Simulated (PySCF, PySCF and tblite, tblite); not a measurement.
# C5H10FN: a scan of pyramidal angle, part 3 of 4

PySCF and tblite. Atoms count from 0. The steps go on from the part before.

## 14. Couplings, coordinate held at 44.6: B3LYP/pcJ-1+6-31G*

Job settings and geometry (Å):

```
{"job": {"kind": "j", "xc": "B3LYP", "basis": {"default": "6-31G*", "H": "pcJ-1", "F": "pcJ-1", "N": "pcJ-1"}, "nuclei": ["H", "F", "N"], "every": 2, "pop": false}, "charge": 0, "multiplicity": 1}
C      1.845590    -0.187900    -0.679074
C      0.684000    -0.250867     0.297485
F      1.170921    -0.747314     1.505773
C      0.004959     1.108529     0.538995
C     -1.476683     0.815408     0.305336
N     -1.455934    -0.220161    -0.745720
C     -0.467154    -1.152680    -0.177996
H      1.477059     0.115672    -1.654104
H      2.587469     0.526437    -0.329873
H      2.314422    -1.166298    -0.758669
H      0.369627     1.839817    -0.179536
H      0.206406     1.467005     1.546351
H     -1.936680     0.450055     1.233584
H     -2.028052     1.689208    -0.044577
H     -2.338539    -0.709570    -0.605020
H     -0.148001    -1.870482    -0.935335
H     -0.852369    -1.700465     0.692175
```

Output:

```text
coarse grid: 13784 points
cycle   1  E = -351.0983849013  dE =  7.454e-01  |g| = 6.269e-01  |ddm| = 3.295e+00
cycle   2  E = -351.0566741287  dE =  4.171e-02  |g| = 8.361e-01  |ddm| = 1.035e+00
cycle   3  E = -351.1758983859  dE = -1.192e-01  |g| = 8.253e-02  |ddm| = 5.574e-01
cycle   4  E = -351.1768761272  dE = -9.777e-04  |g| = 3.964e-02  |ddm| = 8.242e-02
cycle   5  E = -351.1772050425  dE = -3.289e-04  |g| = 5.685e-03  |ddm| = 3.420e-02
cycle   6  E = -351.1772102691  dE = -5.227e-06  |g| = 2.661e-03  |ddm| = 6.661e-03
final grid: 132360 points
cycle   7  E = -351.1546024520  dE = -8.451e-05  |g| = 1.006e-02  |ddm| = 2.979e-02
cycle   8  E = -351.1545782921  dE =  2.416e-05  |g| = 1.516e-02  |ddm| = 1.960e-02
cycle   9  E = -351.1546244986  dE = -4.621e-05  |g| = 1.239e-03  |ddm| = 1.154e-02
cycle  10  E = -351.1546247552  dE = -2.566e-07  |g| = 3.587e-04  |ddm| = 1.062e-03
cycle  11  E = -351.1546247776  dE = -2.237e-08  |g| = 5.883e-05  |ddm| = 2.863e-04
cycle  12  E = -351.1546247782  dE = -6.585e-10  |g| = 1.842e-05  |ddm| = 6.530e-05
converged SCF energy = -351.1546247782

Indirect spin-spin couplings (Hz)
  i      j    bonds     total        FC       PSO       DSO        SD
  2 F    5 N    3      3.702     2.999     0.567     0.120     0.016
  2 F    7 H    3     44.883    46.564     0.405    -1.962    -0.124
  2 F    8 H    3      4.153     3.191     1.445    -0.108    -0.374
  2 F    9 H    3      9.684     8.768     1.286     0.105    -0.475
  2 F   10 H    3     18.632    19.368     0.998    -1.488    -0.246
  2 F   11 H    3     27.265    27.141     0.069     0.777    -0.721
  2 F   13 H    4      0.228     0.578     1.175    -1.475    -0.050
  2 F   14 H    4     -0.511    -0.314     1.222    -1.366    -0.054
  2 F   15 H    3      3.129     2.960     1.258    -0.887    -0.202
  2 F   16 H    3     27.257    27.105     0.062     0.920    -0.830
  5 N    8 H    4      0.223     0.181    -0.081     0.112     0.012
  5 N   10 H    3     -0.095    -0.124     0.000     0.010     0.018
  5 N   11 H    3     -5.527    -5.589    -0.126     0.184     0.004
  5 N   12 H    2      0.286     0.238    -0.085     0.084     0.049
  5 N   13 H    2     -5.409    -5.376    -0.078     0.044     0.001
  5 N   14 H    1    -55.299   -51.998    -2.872    -0.356    -0.073
  5 N   15 H    2     -6.662    -6.635    -0.067     0.030     0.010
  5 N   16 H    2     -0.347    -0.398    -0.079     0.075     0.054
  7 H    8 H    2    -13.817   -13.320     1.929    -2.426         -
  7 H    9 H    2    -14.108   -13.617     1.900    -2.390         -
  7 H   10 H    4      0.724     0.304    -1.107     1.528         -
  7 H   11 H    4      0.533     1.007     0.991    -1.465         -
  7 H   12 H    5     -0.316     0.054     0.974    -1.344         -
  7 H   13 H    5     -0.186    -0.045     0.319    -0.460         -
  7 H   15 H    4      0.217    -0.026    -0.741     0.983         -
  7 H   16 H    4      0.344     0.877     1.124    -1.656         -
  8 H    9 H    2    -13.154   -12.684     1.870    -2.340         -
  8 H   11 H    4     -0.308    -0.277    -0.027    -0.004         -
  8 H   12 H    5     -0.310     0.048     0.942    -1.300         -
  8 H   13 H    5     -0.284    -0.006     0.707    -0.985         -
  8 H   14 H    5     -0.312     0.019     1.449    -1.780         -
  8 H   15 H    4      0.504     0.981     1.049    -1.526         -
  8 H   16 H    4      2.120     2.653     1.310    -1.843         -
  9 H   10 H    4      1.136     1.606     1.033    -1.502         -
  9 H   11 H    4      0.292     0.787     1.191    -1.686         -
  9 H   12 H    5     -0.290     0.079     1.006    -1.375         -
  9 H   15 H    4      0.214    -0.171    -1.057     1.441         -
  9 H   16 H    4     -0.542    -0.278     0.533    -0.797         -
 10 H   11 H    2    -14.445   -14.102     1.612    -1.955         -
 10 H   12 H    3     11.452    12.325     1.613    -2.485         -
 10 H   13 H    3      8.440     8.372    -0.230     0.298         -
 10 H   14 H    4     -0.696    -0.388     1.949    -2.256         -
 10 H   16 H    4     -0.906    -0.283     1.431    -2.053         -
 11 H   12 H    3      7.761     7.632    -0.343     0.472         -
 11 H   13 H    3      0.178     0.601     0.734    -1.158         -
 11 H   14 H    4      1.710     2.135     1.601    -2.026         -
 11 H   15 H    4     -1.093    -0.449     1.465    -2.109         -
 11 H   16 H    4     -0.161     0.095     0.500    -0.757         -
 12 H   13 H    2     -9.106    -8.595     1.599    -2.110         -
 12 H   14 H    3      6.596     6.492    -0.509     0.614         -
 12 H   15 H    4     -1.211    -0.669     1.321    -1.863         -
 12 H   16 H    4      0.206    -0.191    -1.230     1.627         -
 13 H   14 H    3      0.225     0.457     0.917    -1.149         -
 13 H   15 H    4      0.753     1.209     1.596    -2.053         -
 13 H   16 H    4     -1.251    -0.714     1.301    -1.837         -
 14 H   15 H    3      0.100     0.314     0.923    -1.137         -
 14 H   16 H    3      8.408     8.269    -0.613     0.752         -
 15 H   16 H    2    -10.215    -9.789     1.342    -1.768         -
```

It took 43 s on 1 thread of Intel Xeon Platinum 8488C, shared host; peak memory 0.96 GiB.

Key values: HOMO -6.81 eV, LUMO 1.01 eV; dipole 1.09 D.

## 15. Couplings, coordinate held at 0.3: B3LYP/pcJ-1+6-31G*

Job settings and geometry (Å):

```
{"job": {"kind": "j", "xc": "B3LYP", "basis": {"default": "6-31G*", "H": "pcJ-1", "F": "pcJ-1", "N": "pcJ-1"}, "nuclei": ["H", "F", "N"], "every": 2, "pop": false}, "charge": 0, "multiplicity": 1}
C      1.822330    -0.188876    -0.695710
C      0.678610    -0.262353     0.304375
F      1.212879    -0.723507     1.505953
C     -0.003548     1.095936     0.548261
C     -1.510415     0.836490     0.385065
N     -1.559824    -0.357096    -0.401018
C     -0.454462    -1.218874    -0.131490
H      1.441289     0.107153    -1.668416
H      2.562504     0.535489    -0.363090
H      2.302073    -1.161471    -0.778305
H      0.343668     1.820043    -0.186563
H      0.244973     1.460712     1.542832
H     -1.978183     0.698071     1.376081
H     -2.019158     1.660336    -0.120021
H     -2.282192    -0.569502    -1.053999
H     -0.180916    -1.804772    -1.011603
H     -0.648847    -1.916676     0.702834
```

Output:

```text
coarse grid: 13784 points
cycle   1  E = -351.0918487391  dE =  8.016e-01  |g| = 6.413e-01  |ddm| = 3.346e+00
cycle   2  E = -351.0404754333  dE =  5.137e-02  |g| = 8.763e-01  |ddm| = 1.077e+00
cycle   3  E = -351.1730321687  dE = -1.326e-01  |g| = 7.881e-02  |ddm| = 5.988e-01
cycle   4  E = -351.1739877978  dE = -9.556e-04  |g| = 3.928e-02  |ddm| = 8.405e-02
cycle   5  E = -351.1743129155  dE = -3.251e-04  |g| = 5.610e-03  |ddm| = 3.332e-02
cycle   6  E = -351.1743174307  dE = -4.515e-06  |g| = 3.108e-03  |ddm| = 6.782e-03
final grid: 132360 points
cycle   7  E = -351.1515230023  dE = -7.845e-05  |g| = 1.075e-02  |ddm| = 2.836e-02
cycle   8  E = -351.1514947736  dE =  2.823e-05  |g| = 1.647e-02  |ddm| = 2.058e-02
cycle   9  E = -351.1515469667  dE = -5.219e-05  |g| = 1.089e-03  |ddm| = 1.209e-02
cycle  10  E = -351.1515471735  dE = -2.068e-07  |g| = 3.457e-04  |ddm| = 1.005e-03
cycle  11  E = -351.1515471939  dE = -2.042e-08  |g| = 6.772e-05  |ddm| = 2.698e-04
cycle  12  E = -351.1515471947  dE = -7.525e-10  |g| = 2.800e-05  |ddm| = 6.646e-05
converged SCF energy = -351.1515471947

Indirect spin-spin couplings (Hz)
  i      j    bonds     total        FC       PSO       DSO        SD
  2 F    5 N    3     -1.056    -1.595     0.304     0.095     0.140
  2 F    7 H    3     42.914    44.575     0.442    -1.967    -0.136
  2 F    8 H    3      4.367     3.460     1.362    -0.067    -0.389
  2 F    9 H    3      9.143     8.294     1.205     0.101    -0.457
  2 F   10 H    3     19.628    20.306     1.056    -1.468    -0.267
  2 F   11 H    3     29.325    29.210     0.055     0.844    -0.785
  2 F   13 H    4      0.458     0.830     1.152    -1.495    -0.030
  2 F   14 H    4      3.115     3.130     1.703    -1.865     0.148
  2 F   15 H    3      8.067     8.149     1.253    -1.104    -0.231
  2 F   16 H    3     28.763    28.984    -0.319     0.982    -0.885
  5 N   10 H    3      0.001    -0.070     0.010     0.057     0.004
  5 N   11 H    3     -4.774    -4.837    -0.114     0.163     0.015
  5 N   12 H    2     -1.021    -1.042    -0.083     0.051     0.054
  5 N   13 H    2     -0.255    -0.190    -0.106     0.051    -0.009
  5 N   14 H    1   -105.320  -101.571    -2.809    -0.442    -0.498
  5 N   15 H    2     -0.953    -0.912    -0.081     0.038     0.002
  5 N   16 H    2     -0.963    -0.973    -0.082     0.041     0.050
  7 H    8 H    2    -13.776   -13.294     1.924    -2.406         -
  7 H    9 H    2    -13.907   -13.421     1.910    -2.396         -
  7 H   10 H    4      0.712     0.290    -1.103     1.525         -
  7 H   11 H    4      0.546     1.015     0.976    -1.445         -
  7 H   12 H    5     -0.307     0.053     0.957    -1.317         -
  7 H   15 H    4      0.429     0.104    -0.920     1.246         -
  7 H   16 H    4      0.612     1.099     1.083    -1.570         -
  8 H    9 H    2    -13.211   -12.741     1.859    -2.330         -
  8 H   11 H    4     -0.260    -0.247    -0.075     0.062         -
  8 H   13 H    5     -0.306    -0.043     0.653    -0.916         -
  8 H   15 H    4      1.125     1.594     1.036    -1.504         -
  8 H   16 H    4      2.167     2.675     1.280    -1.788         -
  9 H   10 H    4      1.229     1.698     1.033    -1.503         -
  9 H   11 H    4      0.183     0.674     1.185    -1.677         -
  9 H   13 H    5     -0.338     0.045     0.970    -1.353         -
  9 H   14 H    5     -0.277    -0.046     0.973    -1.204         -
  9 H   15 H    4      0.199    -0.165    -0.993     1.358         -
  9 H   16 H    4     -0.456    -0.298     0.314    -0.472         -
 10 H   11 H    2    -14.360   -14.036     1.584    -1.907         -
 10 H   12 H    3      8.955     9.742     1.513    -2.299         -
 10 H   13 H    3     10.497    10.356    -0.357     0.499         -
 10 H   14 H    4     -0.494    -0.259     1.365    -1.600         -
 10 H   16 H    4     -0.927    -0.320     1.448    -2.056         -
 11 H   12 H    3      8.154     7.961    -0.442     0.635         -
 11 H   13 H    3      0.642     1.145     0.894    -1.397         -
 11 H   14 H    4      0.496     0.889     2.042    -2.435         -
 11 H   15 H    4     -1.185    -0.552     1.461    -2.095         -
 11 H   16 H    4     -0.468    -0.169     0.661    -0.960         -
 12 H   13 H    2     -9.224    -8.740     1.584    -2.067         -
 12 H   14 H    3     -1.389    -1.142     1.967    -2.214         -
 12 H   15 H    4     -0.774    -0.247     1.485    -2.013         -
 12 H   16 H    4      1.461     1.427    -0.286     0.320         -
 13 H   14 H    3      4.088     4.073     0.599    -0.585         -
 13 H   15 H    4     -0.653    -0.250     1.373    -1.776         -
 13 H   16 H    4     -0.878    -0.359     1.470    -1.990         -
 14 H   15 H    3      3.396     3.371     0.529    -0.504         -
 14 H   16 H    3     -1.764    -1.552     1.840    -2.052         -
 15 H   16 H    2    -10.356    -9.958     1.322    -1.720         -
```

Wall time 43 s (1 thread of Intel Xeon Platinum 8488C, shared host); peak memory 0.97 GiB.

In short: HOMO -5.53 eV, LUMO 1.18 eV; dipole 2.27 D.

## 16. Couplings, coordinate held at -45.2: B3LYP/pcJ-1+6-31G*

Job settings and geometry (Å):

```
{"job": {"kind": "j", "xc": "B3LYP", "basis": {"default": "6-31G*", "H": "pcJ-1", "F": "pcJ-1", "N": "pcJ-1"}, "nuclei": ["H", "F", "N"], "every": 2, "pop": false}, "charge": 0, "multiplicity": 1}
C      1.763881    -0.219908    -0.736156
C      0.651596    -0.249832     0.301327
F      1.220661    -0.653551     1.507634
C     -0.053802     1.100932     0.499481
C     -1.543062     0.737575     0.465105
N     -1.669844    -0.418262    -0.436508
C     -0.501074    -1.218332    -0.049696
H      1.360056     0.035636    -1.712666
H      2.513960     0.516671    -0.455351
H      2.239945    -1.196474    -0.792900
H      0.197189     1.780241    -0.316281
H      0.243575     1.558574     1.440623
H     -1.881276     0.426460     1.457319
H     -2.175726     1.556207     0.122067
H     -1.361743    -0.016982    -1.324840
H     -0.236554    -1.919334    -0.841054
H     -0.755364    -1.789054     0.848566
```

Output:

```text
coarse grid: 13784 points
cycle   1  E = -351.0985816677  dE =  7.434e-01  |g| = 6.298e-01  |ddm| = 3.292e+00
cycle   2  E = -351.0545693705  dE =  4.401e-02  |g| = 8.516e-01  |ddm| = 1.077e+00
cycle   3  E = -351.1765446245  dE = -1.220e-01  |g| = 9.481e-02  |ddm| = 5.854e-01
cycle   4  E = -351.1779889422  dE = -1.444e-03  |g| = 3.984e-02  |ddm| = 9.287e-02
cycle   5  E = -351.1783284453  dE = -3.395e-04  |g| = 5.437e-03  |ddm| = 3.512e-02
cycle   6  E = -351.1783340429  dE = -5.598e-06  |g| = 1.560e-03  |ddm| = 5.785e-03
final grid: 132360 points
cycle   7  E = -351.1556056508  dE = -8.734e-05  |g| = 9.165e-03  |ddm| = 3.040e-02
cycle   8  E = -351.1555892287  dE =  1.642e-05  |g| = 1.313e-02  |ddm| = 1.745e-02
cycle   9  E = -351.1556243368  dE = -3.511e-05  |g| = 1.246e-03  |ddm| = 1.001e-02
cycle  10  E = -351.1556245743  dE = -2.375e-07  |g| = 3.546e-04  |ddm| = 1.015e-03
cycle  11  E = -351.1556245955  dE = -2.119e-08  |g| = 5.632e-05  |ddm| = 2.652e-04
cycle  12  E = -351.1556245961  dE = -5.584e-10  |g| = 2.257e-05  |ddm| = 6.298e-05
converged SCF energy = -351.1556245961

Indirect spin-spin couplings (Hz)
  i      j    bonds     total        FC       PSO       DSO        SD
  2 F    5 N    3      1.787     1.083     0.784     0.115    -0.194
  2 F    7 H    3     43.014    44.606     0.486    -1.960    -0.118
  2 F    8 H    3      4.884     3.948     1.403    -0.059    -0.407
  2 F    9 H    3      8.631     7.689     1.310     0.089    -0.458
  2 F   10 H    3     20.552    21.385     0.954    -1.539    -0.247
  2 F   11 H    3     25.162    25.001     0.094     0.760    -0.693
  2 F   12 H    4     -0.169    -0.467     0.390     0.118    -0.210
  2 F   14 H    4     -0.784     0.115     0.606    -1.518     0.014
  2 F   15 H    3      5.520     5.510     1.248    -0.998    -0.240
  2 F   16 H    3     27.135    27.188    -0.125     0.944    -0.872
  5 N   10 H    3      0.299     0.228    -0.021     0.060     0.032
  5 N   11 H    3     -0.945    -1.095    -0.051     0.189     0.013
  5 N   12 H    2     -3.664    -3.617    -0.072     0.025     0.000
  5 N   13 H    2     -2.574    -2.541    -0.097     0.058     0.006
  5 N   14 H    1    -53.302   -49.787    -3.052    -0.394    -0.069
  5 N   15 H    2     -2.417    -2.398    -0.086     0.047     0.021
  5 N   16 H    2     -3.724    -3.708    -0.042     0.015     0.011
  7 H    8 H    2    -14.020   -13.545     1.911    -2.386         -
  7 H    9 H    2    -14.047   -13.576     1.895    -2.366         -
  7 H   10 H    4      0.851     0.418    -1.136     1.570         -
  7 H   11 H    4      0.530     0.986     0.938    -1.394         -
  7 H   12 H    5     -0.267     0.114     0.966    -1.347         -
  7 H   13 H    5     -0.208    -0.044     0.356    -0.520         -
  7 H   14 H    5      0.348    -0.067    -1.849     2.265         -
  7 H   15 H    4      0.297     0.046    -0.763     1.014         -
  7 H   16 H    4      0.383     0.913     1.098    -1.628         -
  8 H    9 H    2    -13.358   -12.882     1.864    -2.340         -
  8 H   11 H    4     -0.202    -0.202    -0.109     0.109         -
  8 H   12 H    5     -0.315     0.036     0.919    -1.270         -
  8 H   13 H    5     -0.257     0.033     0.732    -1.021         -
  8 H   15 H    4      0.481     0.952     1.040    -1.511         -
  8 H   16 H    4      2.061     2.587     1.289    -1.814         -
  9 H   10 H    4      1.071     1.542     1.026    -1.497         -
  9 H   12 H    5     -0.231     0.134     0.990    -1.355         -
  9 H   15 H    4      0.186    -0.188    -1.024     1.397         -
  9 H   16 H    4     -0.523    -0.297     0.432    -0.658         -
 10 H   11 H    2    -14.790   -14.480     1.594    -1.904         -
 10 H   12 H    3     11.327    12.214     1.611    -2.498         -
 10 H   13 H    3      8.377     8.321    -0.191     0.246         -
 10 H   16 H    4     -0.992    -0.368     1.436    -2.060         -
 11 H   12 H    3      7.570     7.462    -0.302     0.410         -
 11 H   13 H    3      0.266     0.683     0.719    -1.136         -
 11 H   14 H    4     -1.154    -0.544     1.283    -1.893         -
 11 H   15 H    4     -1.156    -0.511     1.466    -2.112         -
 11 H   16 H    4     -0.298     0.009     0.641    -0.948         -
 12 H   13 H    2    -13.270   -12.753     1.588    -2.106         -
 12 H   14 H    3     14.582    15.165     2.825    -3.408         -
 12 H   15 H    4     -0.860    -0.317     1.382    -1.926         -
 13 H   14 H    3      4.562     4.539    -0.024     0.047         -
 13 H   15 H    4      1.208     1.657     1.566    -2.015         -
 13 H   16 H    4     -0.868    -0.342     1.353    -1.879         -
 14 H   15 H    3      6.030     5.947    -0.265     0.348         -
 14 H   16 H    3     14.965    15.516     2.745    -3.296         -
 15 H   16 H    2    -14.524   -14.094     1.333    -1.762         -
```

Run time: 42 s. Hardware: 1 thread of Intel Xeon Platinum 8488C, shared host; peak memory 0.97 GiB.

This run: HOMO -6.79 eV, LUMO 0.85 eV; dipole 2.12 D.

[end of part 3 of 4]
